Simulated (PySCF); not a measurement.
# Fr2: changing the method, part 2 of 3

PySCF 2.14.0; each run moves one setting of the base script, with the edits that it forces.

**3. Geometry optimisation**

Run 1 changes step after the SCF: gradient → optimize.

File input.py:

```python
from pyscf import gto, scf
from pyscf.geomopt.geometric_solver import optimize

mol = gto.M(
    atom='Fr 0 0 0; Fr 0 0 4.41',
    basis='crenbl',
    ecp={'Fr': 'crenbl'},
    charge=0,
    spin=0,
    symmetry=True,
    verbose=4,
)
mf = scf.RHF(mol)
mf.kernel()
mol_eq = optimize(mf, maxsteps=30)
print('optimised geometry (angstrom)')
print(mol_eq.tostring('raw'))
print('orbital energies (hartree):', mf.mo_energy[..., max(0, mol.nelec[1]-3):mol.nelec[0]+3].round(4))
```

The run is started by

```console
OMP_NUM_THREADS=1 python input.py
```

Log:

```text
[... 53 set-up lines left out, the same as in an earlier log ...]
init E= -21.781923720925
HOMO (A1g) = -0.219102971298711  LUMO (A1u) = -0.124079154318216  gap/eV = 2.58573
cycle= 1 E= -37.8266662949943  delta_E=  -16  |g|= 0.706  |ddm|= 71.1
HOMO (A1g) = -0.104940624587303  LUMO (A1u) = 0.00981032645216207  gap/eV = 3.12253
cycle= 2 E= -37.8705948372382  delta_E= -0.0439  |g|= 0.0795  |ddm|= 10.5
HOMO (A1g) = -0.120465929124431  LUMO (A1u) = 0.00604190423589523  gap/eV = 3.44245
cycle= 3 E= -37.8719399226753  delta_E= -0.00135  |g|= 0.031  |ddm|= 1.58
HOMO (A1g) = -0.117604428065106  LUMO (A1u) = 0.00585810516321161  gap/eV = 3.35959
cycle= 4 E= -37.8722643506239  delta_E= -0.000324  |g|= 0.00184  |ddm|= 0.212
HOMO (A1g) = -0.117946286635774  LUMO (A1u) = 0.00564221436801216  gap/eV = 3.36301
cycle= 5 E= -37.8722713827026  delta_E= -7.03e-06  |g|= 0.000592  |ddm|= 0.039
HOMO (A1g) = -0.118011329087853  LUMO (A1u) = 0.00557570303545218  gap/eV = 3.36297
cycle= 6 E= -37.8722729126833  delta_E= -1.53e-06  |g|= 0.000163  |ddm|= 0.0165
HOMO (A1g) = -0.118012716801411  LUMO (A1u) = 0.00556895677852132  gap/eV = 3.36283
cycle= 7 E= -37.8722730112432  delta_E= -9.86e-08  |g|= 2.43e-05  |ddm|= 0.00403
HOMO (A1g) = -0.118011709407407  LUMO (A1u) = 0.0055693984442593  gap/eV = 3.36281
cycle= 8 E= -37.872273012572  delta_E= -1.33e-09  |g|= 3.64e-06  |ddm|= 0.00128
HOMO (A1g) = -0.11801134707322  LUMO (A1u) = 0.00556955124865155  gap/eV = 3.36281
cycle= 9 E= -37.8722730126025  delta_E= -3.06e-11  |g|= 7.83e-07  |ddm|= 9.68e-05
HOMO (A1g) = -0.118011467357727  LUMO (A1u) = 0.00556942816692341  gap/eV = 3.36281
Extra cycle  E= -37.8722730126031  delta_E= -5.68e-13  |g|= 3.21e-07  |ddm|= 2.26e-05
converged SCF energy = -37.8722730126031
Create scanner for <class 'pyscf.grad.rhf.Gradients'>
Create scanner for <class 'pyscf.scf.hf_symm.SymAdaptedRHF'>
input.py

Current date and time:

#|     Arguments passed to driver run_optimizer():      |#
logIni                    <dir>
maxiter                   30
----------------------------------------------------------
Custom engine selected.
Bonds will be generated from interatomic distances less than 1.20 times sum of covalent radii
6 internal coordinates being used (instead of 6 Cartesians)
Internal coordinate system (atoms numbered from 1):
Distance 1-2
Translation-X 1-2
Translation-Y 1-2
Translation-Z 1-2
Rotation-A 1-2
Rotation-B 1-2
Rotation-C 1-2
> ===== Optimization Info: ====
> Job type: Energy minimization
> Maximum number of optimization cycles: 30
> Initial / maximum trust radius (Angstrom): 0.100 / 0.300
> Convergence Criteria:
> Will converge when all 5 criteria are reached:
>  |Delta-E| < 1.00e-06
>  RMS-Grad  < 3.00e-04
>  Max-Grad  < 4.50e-04
>  RMS-Disp  < 1.20e-03
>  Max-Disp  < 1.80e-03
> === End Optimization Info ===

Geometry optimization cycle 1
Cartesian coordinates (Angstrom)
 Atom        New coordinates             dX        dY        dZ
  Fr   0.000000   0.000000   0.000000    0.000000  0.000000  0.000000
  Fr   0.000000   0.000000   4.410000    0.000000  0.000000  0.000000

WARN: Unable to to identify input symmetry using original axes.
Different symmetry axes will be used.

WARN: Mole.unit (angstrom) is changed to Bohr

New geometry
   1 Fr     0.000000000000   0.000000000000  -2.205000000000 AA    0.000000000000   0.000000000000  -4.166846104666 Bohr
   2 Fr     0.000000000000   0.000000000000   2.205000000000 AA    0.000000000000   0.000000000000   4.166846104666 Bohr

******** <class 'pyscf.scf.hf.SymAdaptedRHF_Scanner'> ********
method = SymAdaptedRHF_Scanner
initial guess = minao
damping factor = 0
level_shift factor = 0
DIIS = <class 'pyscf.scf.diis.CDIIS'>
diis_start_cycle = 1
diis_space = 8
diis_damp = 0
SCF conv_tol = 1e-09
SCF conv_tol_grad = None
SCF max_cycles = 50
direct_scf = True
direct_scf_tol = 1e-13
Freeze 0 electrons in irreps []
    18 free electrons in irreps A1g E1gx E1gy A1u E1uy E1ux E2gx E2gy E2uy E2ux
Set gradient conv threshold to 3.16228e-05
init E= -37.8722730126031
HOMO (A1g) = -0.118011480526874  LUMO (A1u) = 0.00556938238525517  gap/eV = 3.36281
cycle= 1 E= -37.8722730126034  delta_E= -3.13e-13  |g|= 1.73e-07  |ddm|= 6.37e-06
HOMO (A1g) = -0.118011495144577  LUMO (A1u) = 0.00556935766825783  gap/eV = 3.36281
Extra cycle  E= -37.8722730126035  delta_E= -2.84e-14  |g|= 8.35e-08  |ddm|= 2.4e-06
converged SCF energy = -37.8722730126035

******** <class 'pyscf.grad.rhf.Gradients_Scanner'> for <class 'pyscf.scf.hf.SymAdaptedRHF_Scanner'> ********
unit = Eh/Bohr
--------------- SymAdaptedRHF_Scanner gradients ---------------
         x                y                z
0 Fr     0.0000000000     0.0000000000     0.0055714743
1 Fr     0.0000000000     0.0000000000    -0.0055714743
----------------------------------------------
cycle 1: E = -37.8722730126  dE = -37.8723  norm(grad) = 0.00787925
Step    0 : Gradient = 5.571e-03/5.571e-03 (rms/max) Energy = -37.8722730126
Hessian Eigenvalues: 7.04923e-03 5.00000e-02 5.00000e-02 ... 5.00000e-02 5.00000e-02 5.00000e-02

Geometry optimization cycle 2
Cartesian coordinates (Angstrom)
 Atom        New coordinates             dX        dY        dZ
  Fr   0.000000   0.000000  -0.100000    0.000000  0.000000  2.105000
  Fr   0.000000   0.000000   4.510000    0.000000  0.000000  2.305000
New geometry
   1 Fr     0.000000000000   0.000000000000  -2.305000000003 AA    0.000000000000   0.000000000000  -4.355818717129 Bohr
   2 Fr     0.000000000000   0.000000000000   2.305000000003 AA    0.000000000000   0.000000000000   4.355818717129 Bohr

******** <class 'pyscf.scf.hf.SymAdaptedRHF_Scanner'> ********
method = SymAdaptedRHF_Scanner
initial guess = minao
damping factor = 0
level_shift factor = 0
DIIS = <class 'pyscf.scf.diis.CDIIS'>
diis_start_cycle = 1
diis_space = 8
diis_damp = 0
SCF conv_tol = 1e-09
SCF conv_tol_grad = None
SCF max_cycles = 50
direct_scf = True
direct_scf_tol = 1e-13
Freeze 0 electrons in irreps []
    18 free electrons in irreps A1g E1gx E1gy A1u E1uy E1ux E2gx E2gy E2uy E2ux
Set gradient conv threshold to 3.16228e-05
init E= -37.8632020810754
HOMO (A1g) = -0.119348996471892  LUMO (A1u) = 0.00128914157184767  gap/eV = 3.28273
cycle= 1 E= -37.8739084011118  delta_E= -0.0107  |g|= 0.00385  |ddm|= 0.193
HOMO (A1g) = -0.116360703709492  LUMO (A1u) = 0.00482635691822919  gap/eV = 3.29767
cycle= 2 E= -37.8739159965804  delta_E= -7.6e-06  |g|= 0.00132  |ddm|=  0.1
HOMO (A1g) = -0.116581212756844  LUMO (A1u) = 0.00481235286531656  gap/eV = 3.30329
cycle= 3 E= -37.8739169182396  delta_E= -9.22e-07  |g|= 0.000454  |ddm|= 0.00977
HOMO (A1g) = -0.116567065026684  LUMO (A1u) = 0.00483368052831179  gap/eV = 3.30348
cycle= 4 E= -37.8739171198876  delta_E= -2.02e-07  |g|= 0.000136  |ddm|= 0.00449
HOMO (A1g) = -0.116554033449738  LUMO (A1u) = 0.00486092464182075  gap/eV = 3.30387
cycle= 5 E= -37.8739171605835  delta_E= -4.07e-08  |g|= 3.83e-05  |ddm|= 0.0022
HOMO (A1g) = -0.116549379167439  LUMO (A1u) = 0.00487002666458403  gap/eV = 3.30399
cycle= 6 E= -37.8739171634724  delta_E= -2.89e-09  |g|= 4.91e-06  |ddm|= 0.000791
HOMO (A1g) = -0.116548790966414  LUMO (A1u) = 0.00487125507656927  gap/eV = 3.30401
cycle= 7 E= -37.8739171635235  delta_E= -5.11e-11  |g|= 7.74e-07  |ddm|= 0.000199
HOMO (A1g) = -0.116548716850713  LUMO (A1u) = 0.00487134628340224  gap/eV = 3.30401
Extra cycle  E= -37.8739171635246  delta_E= -1.08e-12  |g|= 3.08e-07  |ddm|= 1.75e-05
converged SCF energy = -37.8739171635246

******** <class 'pyscf.grad.rhf.Gradients_Scanner'> for <class 'pyscf.scf.hf.SymAdaptedRHF_Scanner'> ********
unit = Eh/Bohr
--------------- SymAdaptedRHF_Scanner gradients ---------------
         x                y                z
0 Fr     0.0000000000     0.0000000000     0.0032052878
1 Fr     0.0000000000     0.0000000000    -0.0032052878
----------------------------------------------
cycle 2: E = -37.8739171635  dE = -0.00164415  norm(grad) = 0.00453296
Step    1 : Displace = 1.000e-01/1.000e-01 (rms/max) Trust = 1.000e-01 (=) Grad = 3.205e-03/3.205e-03 (rms/max) E (change) = -37.8739171635 (-1.644e-03) Quality = 1.026
Hessian Eigenvalues: 6.26066e-03 5.00000e-02 5.00000e-02 ... 5.00000e-02 5.00000e-02 5.00000e-02

Geometry optimization cycle 3
Cartesian coordinates (Angstrom)
 Atom        New coordinates             dX        dY        dZ
  Fr   0.000000   0.000000  -0.235462    0.000000  0.000000  2.069538
  Fr   0.000000   0.000000   4.645462    0.000000  0.000000  2.340462
New geometry
   1 Fr     0.000000000000   0.000000000000  -2.440462179961 AA    0.000000000000   0.000000000000  -4.611805137484 Bohr
   2 Fr     0.000000000000   0.000000000000   2.440462179961 AA    0.000000000000   0.000000000000   4.611805137484 Bohr

******** <class 'pyscf.scf.hf.SymAdaptedRHF_Scanner'> ********
method = SymAdaptedRHF_Scanner
initial guess = minao
damping factor = 0
level_shift factor = 0
DIIS = <class 'pyscf.scf.diis.CDIIS'>
diis_start_cycle = 1
diis_space = 8
diis_damp = 0
SCF conv_tol = 1e-09
SCF conv_tol_grad = None
SCF max_cycles = 50
direct_scf = True
direct_scf_tol = 1e-13
Freeze 0 electrons in irreps []
    18 free electrons in irreps A1g E1gx E1gy A1u E1uy E1ux E2gx E2gy E2uy E2ux
Set gradient conv threshold to 3.16228e-05
init E= -37.8620901608629
HOMO (A1g) = -0.118250135648178  LUMO (A1u) = -0.00114026592283567  gap/eV = 3.18672
cycle= 1 E= -37.8748615696912  delta_E= -0.0128  |g|= 0.00534  |ddm|= 0.216
HOMO (A1g) = -0.11407222917368  LUMO (A1u) = 0.0037480406296162  gap/eV = 3.20605
cycle= 2 E= -37.8748749804861  delta_E= -1.34e-05  |g|= 0.00214  |ddm|= 0.144
HOMO (A1g) = -0.114399407862151  LUMO (A1u) = 0.00370278765717358  gap/eV = 3.21372
cycle= 3 E= -37.8748767379664  delta_E= -1.76e-06  |g|= 0.000395  |ddm|= 0.0113
HOMO (A1g) = -0.114409693965966  LUMO (A1u) = 0.00370468652897182  gap/eV = 3.21406
cycle= 4 E= -37.8748769462951  delta_E= -2.08e-07  |g|= 0.000114  |ddm|= 0.0073
HOMO (A1g) = -0.11440121804467  LUMO (A1u) = 0.00372214218526601  gap/eV = 3.21430
cycle= 5 E= -37.8748769843505  delta_E= -3.81e-08  |g|= 3.89e-05  |ddm|= 0.00191
HOMO (A1g) = -0.11439760535065  LUMO (A1u) = 0.00372991292700076  gap/eV = 3.21441
cycle= 6 E= -37.8748769888237  delta_E= -4.47e-09  |g|= 5.47e-06  |ddm|= 0.000867
HOMO (A1g) = -0.114397097202894  LUMO (A1u) = 0.00373120118038694  gap/eV = 3.21443
cycle= 7 E= -37.8748769888935  delta_E= -6.99e-11  |g|= 8.35e-07  |ddm|= 0.0002
HOMO (A1g) = -0.114397027683445  LUMO (A1u) = 0.00373129241756898  gap/eV = 3.21444
Extra cycle  E= -37.8748769888947  delta_E= -1.17e-12  |g|= 3.16e-07  |ddm|= 1.9e-05
converged SCF energy = -37.8748769888947

******** <class 'pyscf.grad.rhf.Gradients_Scanner'> for <class 'pyscf.scf.hf.SymAdaptedRHF_Scanner'> ********
unit = Eh/Bohr
--------------- SymAdaptedRHF_Scanner gradients ---------------
         x                y                z
0 Fr     0.0000000000     0.0000000000     0.0006602233
1 Fr     0.0000000000     0.0000000000    -0.0006602233
----------------------------------------------
cycle 3: E = -37.8748769889  dE = -0.000959825  norm(grad) = 0.000933697
Step    2 : Displace = 1.355e-01/1.355e-01 (rms/max) Trust = 1.414e-01 (+) Grad = 6.602e-04/6.602e-04 (rms/max) E (change) = -37.8748769889 (-9.598e-04) Quality = 1.170
Hessian Eigenvalues: 4.97109e-03 5.00000e-02 5.00000e-02 ... 5.00000e-02 5.00000e-02 5.00000e-02

Geometry optimization cycle 4
Cartesian coordinates (Angstrom)
 Atom        New coordinates             dX        dY        dZ
  Fr  -0.000000   0.000000  -0.270603   -0.000000  0.000000  2.169859
  Fr  -0.000000   0.000000   4.680603   -0.000000  0.000000  2.240141
New geometry
   1 Fr     0.000000000000   0.000000000000  -2.475602857513 AA    0.000000000000   0.000000000000  -4.678211393890 Bohr
   2 Fr     0.000000000000   0.000000000000   2.475602857513 AA    0.000000000000   0.000000000000   4.678211393890 Bohr

******** <class 'pyscf.scf.hf.SymAdaptedRHF_Scanner'> ********
method = SymAdaptedRHF_Scanner
initial guess = minao
damping factor = 0
level_shift factor = 0
DIIS = <class 'pyscf.scf.diis.CDIIS'>
diis_start_cycle = 1
diis_space = 8
diis_damp = 0
SCF conv_tol = 1e-09
SCF conv_tol_grad = None
SCF max_cycles = 50
direct_scf = True
direct_scf_tol = 1e-13
Freeze 0 electrons in irreps []
    18 free electrons in irreps A1g E1gx E1gy A1u E1uy E1ux E2gx E2gy E2uy E2ux
Set gradient conv threshold to 3.16228e-05
init E= -37.8718765285052
HOMO (A1g) = -0.114839086432773  LUMO (A1u) = 0.00212297705528464  gap/eV = 3.18270
cycle= 1 E= -37.8749264502714  delta_E= -0.00305  |g|= 0.00144  |ddm|= 0.0506
HOMO (A1g) = -0.113719114984412  LUMO (A1u) = 0.003421443965824  gap/eV = 3.18756
cycle= 2 E= -37.8749274129034  delta_E= -9.63e-07  |g|= 0.00063  |ddm|= 0.0382
HOMO (A1g) = -0.113809888072536  LUMO (A1u) = 0.00340554999216081  gap/eV = 3.18959
cycle= 3 E= -37.874927552871  delta_E= -1.4e-07  |g|= 7.98e-05  |ddm|= 0.0027
HOMO (A1g) = -0.113817383662129  LUMO (A1u) = 0.00340118098980158  gap/eV = 3.18968
cycle= 4 E= -37.8749275654985  delta_E= -1.26e-08  |g|= 2.5e-05  |ddm|= 0.00202
HOMO (A1g) = -0.113816665138518  LUMO (A1u) = 0.00340295511645006  gap/eV = 3.18971
cycle= 5 E= -37.8749275678947  delta_E= -2.4e-09  |g|= 8.26e-06  |ddm|= 0.000461
HOMO (A1g) = -0.113816442272506  LUMO (A1u) = 0.00340370053597194  gap/eV = 3.18972
cycle= 6 E= -37.8749275681809  delta_E= -2.86e-10  |g|= 1.18e-06  |ddm|= 0.000192
HOMO (A1g) = -0.113816416074366  LUMO (A1u) = 0.00340380647267979  gap/eV = 3.18972
Extra cycle  E= -37.8749275681837  delta_E= -2.79e-12  |g|= 5.15e-07  |ddm|= 2.59e-05
converged SCF energy = -37.8749275681837

******** <class 'pyscf.grad.rhf.Gradients_Scanner'> for <class 'pyscf.scf.hf.SymAdaptedRHF_Scanner'> ********
unit = Eh/Bohr
--------------- SymAdaptedRHF_Scanner gradients ---------------
         x                y                z
0 Fr     0.0000000000     0.0000000000     0.0001083462
1 Fr     0.0000000000     0.0000000000    -0.0001083462
----------------------------------------------
cycle 4: E = -37.8749275682  dE = -5.05793e-05  norm(grad) = 0.000153225
Step    3 : Displace = 3.514e-02/3.514e-02 (rms/max) Trust = 2.000e-01 (+) Grad = 1.083e-04/1.083e-04 (rms/max) E (change) = -37.8749275682 (-5.058e-05) Quality = 1.154
Hessian Eigenvalues: 4.15531e-03 5.00000e-02 5.00000e-02 ... 5.00000e-02 5.00000e-02 5.00000e-02

Geometry optimization cycle 5
Cartesian coordinates (Angstrom)
 Atom        New coordinates             dX        dY        dZ
  Fr  -0.000000   0.000000  -0.277502   -0.000000  0.000000  2.198101
  Fr  -0.000000   0.000000   4.687502   -0.000000  0.000000  2.211899
New geometry
   1 Fr     0.000000000000   0.000000000000  -2.482501778920 AA    0.000000000000   0.000000000000  -4.691248465905 Bohr
   2 Fr     0.000000000000   0.000000000000   2.482501778920 AA    0.000000000000   0.000000000000   4.691248465905 Bohr

******** <class 'pyscf.scf.hf.SymAdaptedRHF_Scanner'> ********
method = SymAdaptedRHF_Scanner
initial guess = minao
damping factor = 0
level_shift factor = 0
DIIS = <class 'pyscf.scf.diis.CDIIS'>
diis_start_cycle = 1
diis_space = 8
diis_damp = 0
SCF conv_tol = 1e-09
SCF conv_tol_grad = None
SCF max_cycles = 50
direct_scf = True
direct_scf_tol = 1e-13
Freeze 0 electrons in irreps []
    18 free electrons in irreps A1g E1gx E1gy A1u E1uy E1ux E2gx E2gy E2uy E2ux
Set gradient conv threshold to 3.16228e-05
init E= -37.8743401698025
HOMO (A1g) = -0.113903705822189  LUMO (A1u) = 0.00308562261969758  gap/eV = 3.18344
cycle= 1 E= -37.8749289960717  delta_E= -0.000589  |g|= 0.000286  |ddm|= 0.00974
HOMO (A1g) = -0.113681959089428  LUMO (A1u) = 0.00334223646531751  gap/eV = 3.18439
cycle= 2 E= -37.8749290340027  delta_E= -3.79e-08  |g|= 0.000127  |ddm|= 0.00752
HOMO (A1g) = -0.113700056903413  LUMO (A1u) = 0.00333894047707561  gap/eV = 3.18479
cycle= 3 E= -37.8749290396417  delta_E= -5.64e-09  |g|= 1.52e-05  |ddm|= 0.000523
HOMO (A1g) = -0.113701725395156  LUMO (A1u) = 0.00333787580914446  gap/eV = 3.18481
cycle= 4 E= -37.8749290401396  delta_E= -4.98e-10  |g|= 4.94e-06  |ddm|= 0.000401
HOMO (A1g) = -0.113701589595986  LUMO (A1u) = 0.00333807452350721  gap/eV = 3.18481
Extra cycle  E= -37.8749290402186  delta_E= -7.9e-11  |g|= 2.48e-06  |ddm|= 6.78e-05
converged SCF energy = -37.8749290402186

******** <class 'pyscf.grad.rhf.Gradients_Scanner'> for <class 'pyscf.scf.hf.SymAdaptedRHF_Scanner'> ********
unit = Eh/Bohr
--------------- SymAdaptedRHF_Scanner gradients ---------------
         x                y                z
0 Fr     0.0000000000     0.0000000000     0.0000047602
1 Fr     0.0000000000     0.0000000000    -0.0000047602
----------------------------------------------
cycle 5: E = -37.8749290402  dE = -1.47203e-06  norm(grad) = 6.7319e-06
Step    4 : Displace = 6.899e-03/6.899e-03 (rms/max) Trust = 2.828e-01 (+) Grad = 4.760e-06/4.760e-06 (rms/max) E (change) = -37.8749290402 (-1.472e-06) Quality = 1.042
Hessian Eigenvalues: 3.97275e-03 5.00000e-02 5.00000e-02 ... 5.00000e-02 5.00000e-02 5.00000e-02

Geometry optimization cycle 6
Cartesian coordinates (Angstrom)
 Atom        New coordinates             dX        dY        dZ
  Fr  -0.000000   0.000000  -0.277819   -0.000000  0.000000  2.204683
  Fr  -0.000000   0.000000   4.687819   -0.000000  0.000000  2.205317
New geometry
   1 Fr     0.000000000000   0.000000000000  -2.482818811000 AA    0.000000000000   0.000000000000  -4.691847569709 Bohr
   2 Fr     0.000000000000   0.000000000000   2.482818811000 AA    0.000000000000   0.000000000000   4.691847569709 Bohr

******** <class 'pyscf.scf.hf.SymAdaptedRHF_Scanner'> ********
method = SymAdaptedRHF_Scanner
initial guess = minao
damping factor = 0
level_shift factor = 0
DIIS = <class 'pyscf.scf.diis.CDIIS'>
diis_start_cycle = 1
diis_space = 8
diis_damp = 0
SCF conv_tol = 1e-09
SCF conv_tol_grad = None
SCF max_cycles = 50
direct_scf = True
direct_scf_tol = 1e-13
Freeze 0 electrons in irreps []
    18 free electrons in irreps A1g E1gx E1gy A1u E1uy E1ux E2gx E2gy E2uy E2ux
Set gradient conv threshold to 3.16228e-05
init E= -37.8749020556856
HOMO (A1g) = -0.113705644029369  LUMO (A1u) = 0.00332349287626799  gap/eV = 3.18453
cycle= 1 E= -37.8749290430753  delta_E= -2.7e-05  |g|= 1.35e-05  |ddm|= 0.000461
HOMO (A1g) = -0.113695436195985  LUMO (A1u) = 0.0033353408980521  gap/eV = 3.18457
cycle= 2 E= -37.8749290431744  delta_E= -9.9e-11  |g|= 5.97e-06  |ddm|= 0.000345
HOMO (A1g) = -0.113696595093809  LUMO (A1u) = 0.00333515178753041  gap/eV = 3.18460
Extra cycle  E= -37.8749290431901  delta_E= -1.57e-11  |g|= 2.54e-06  |ddm|= 3.41e-05
converged SCF energy = -37.8749290431901

******** <class 'pyscf.grad.rhf.Gradients_Scanner'> for <class 'pyscf.scf.hf.SymAdaptedRHF_Scanner'> ********
unit = Eh/Bohr
--------------- SymAdaptedRHF_Scanner gradients ---------------
         x                y                z
0 Fr     0.0000000000     0.0000000000     0.0000001152
1 Fr     0.0000000000     0.0000000000    -0.0000001152
----------------------------------------------
cycle 6: E = -37.8749290432  dE = -2.97145e-09  norm(grad) = 1.62916e-07
Step    5 : Displace = 3.170e-04/3.170e-04 (rms/max) Trust = 3.000e-01 (+) Grad = 1.152e-07/1.152e-07 (rms/max) E (change) = -37.8749290432 (-2.971e-09) Quality = 1.042
Hessian Eigenvalues: 3.97275e-03 5.00000e-02 5.00000e-02 ... 5.00000e-02 5.00000e-02 5.00000e-02
Converged! =D

    #| If this code has benefited your research, please support us by citing: |#
    #| Wang, L.-P.; Song, C.C. (2016) "Geometry optimization made simple with |#
    #| translation and rotation coordinates", J. Chem, Phys. 144, 214108.     |#
    #|                                     |#
optimised geometry (angstrom)
Fr          0.00000000        0.00000000       -2.48281881
Fr          0.00000000        0.00000000        2.48281881
orbital energies (hartree): [-0.6147 -0.6094 -0.118   0.0056  0.0295  0.0295]
```

It took 13 s on 1 thread of Arm Neoverse V1, shared host; peak memory 0.21 GiB.

Result: at the starting geometry E(SCF) = -37.872273 Eh (no change), 9 cycles, optimised bond 4.966 Å in 6 steps (a long, weak bond or none); the optimisation lowers the energy by 0.072 eV.

Step by step:

| step | energy from step 1 (hartree) |
| --- | --- |
| 1 | 0.000000 |
| 2 | -0.001644 |
| 3 | -0.002604 |
| 4 | -0.002655 |
| 5 | -0.002656 |
| 6 | -0.002656 |

**4. MP2**

Run 2 changes step after the SCF: gradient → mp2.

File input.py:

```python
from pyscf import gto, scf, mp

mol = gto.M(
    atom='Fr 0 0 0; Fr 0 0 4.41',
    basis='crenbl',
    ecp={'Fr': 'crenbl'},
    charge=0,
    spin=0,
    symmetry=True,
    verbose=4,
)
mf = scf.RHF(mol)
mf.kernel()
mp.MP2(mf).kernel()
mf.dip_moment()
print('orbital energies (hartree):', mf.mo_energy[..., max(0, mol.nelec[1]-3):mol.nelec[0]+3].round(4))
```

The run is started by

```console
OMP_NUM_THREADS=1 python input.py
```

Log, shortened:

```text
[lines on the frontier levels of each cycle are left out]
[... 53 set-up lines left out, the same as in an earlier log ...]
init E= -21.781923720925
cycle= 1 E= -37.8266662949943  delta_E=  -16  |g|= 0.706  |ddm|= 71.1
cycle= 2 E= -37.8705948372382  delta_E= -0.0439  |g|= 0.0795  |ddm|= 10.5
cycle= 3 E= -37.8719399226753  delta_E= -0.00135  |g|= 0.031  |ddm|= 1.58
cycle= 4 E= -37.8722643506239  delta_E= -0.000324  |g|= 0.00184  |ddm|= 0.212
cycle= 5 E= -37.8722713827026  delta_E= -7.03e-06  |g|= 0.000592  |ddm|= 0.039
cycle= 6 E= -37.8722729126833  delta_E= -1.53e-06  |g|= 0.000163  |ddm|= 0.0165
cycle= 7 E= -37.8722730112432  delta_E= -9.86e-08  |g|= 2.43e-05  |ddm|= 0.00403
cycle= 8 E= -37.872273012572  delta_E= -1.33e-09  |g|= 3.64e-06  |ddm|= 0.00128
cycle= 9 E= -37.8722730126025  delta_E= -3.06e-11  |g|= 7.83e-07  |ddm|= 9.68e-05
Extra cycle  E= -37.8722730126031  delta_E= -5.68e-13  |g|= 3.21e-07  |ddm|= 2.26e-05
converged SCF energy = -37.8722730126031

******** <class 'pyscf.mp.mp2.RMP2'> ********
nocc = 9, nmo = 80
E(RMP2) = -38.1332066274259  E_corr = -0.260933614822785
E(SCS-RMP2) = -38.1224606146762  E_corr = -0.250187602073103
E_corr(same-spin) = -0.0726146950548919
E_corr(oppo-spin) = -0.188318919767893
Dipole moment(X, Y, Z, Debye):  0.00000,  0.00000,  0.00000
orbital energies (hartree): [-0.6147 -0.6094 -0.118   0.0056  0.0295  0.0295]
```

Run time: 1.5 s. Hardware: 1 thread of Arm Neoverse V1, shared host.

Outcome: E(SCF) = -37.872273 Eh (no change), 9 cycles, E(MP2) − E(SCF) = -0.26093 Eh, μ = 0.00 D (of the SCF density).

(Part 2 of 3 ends here.)
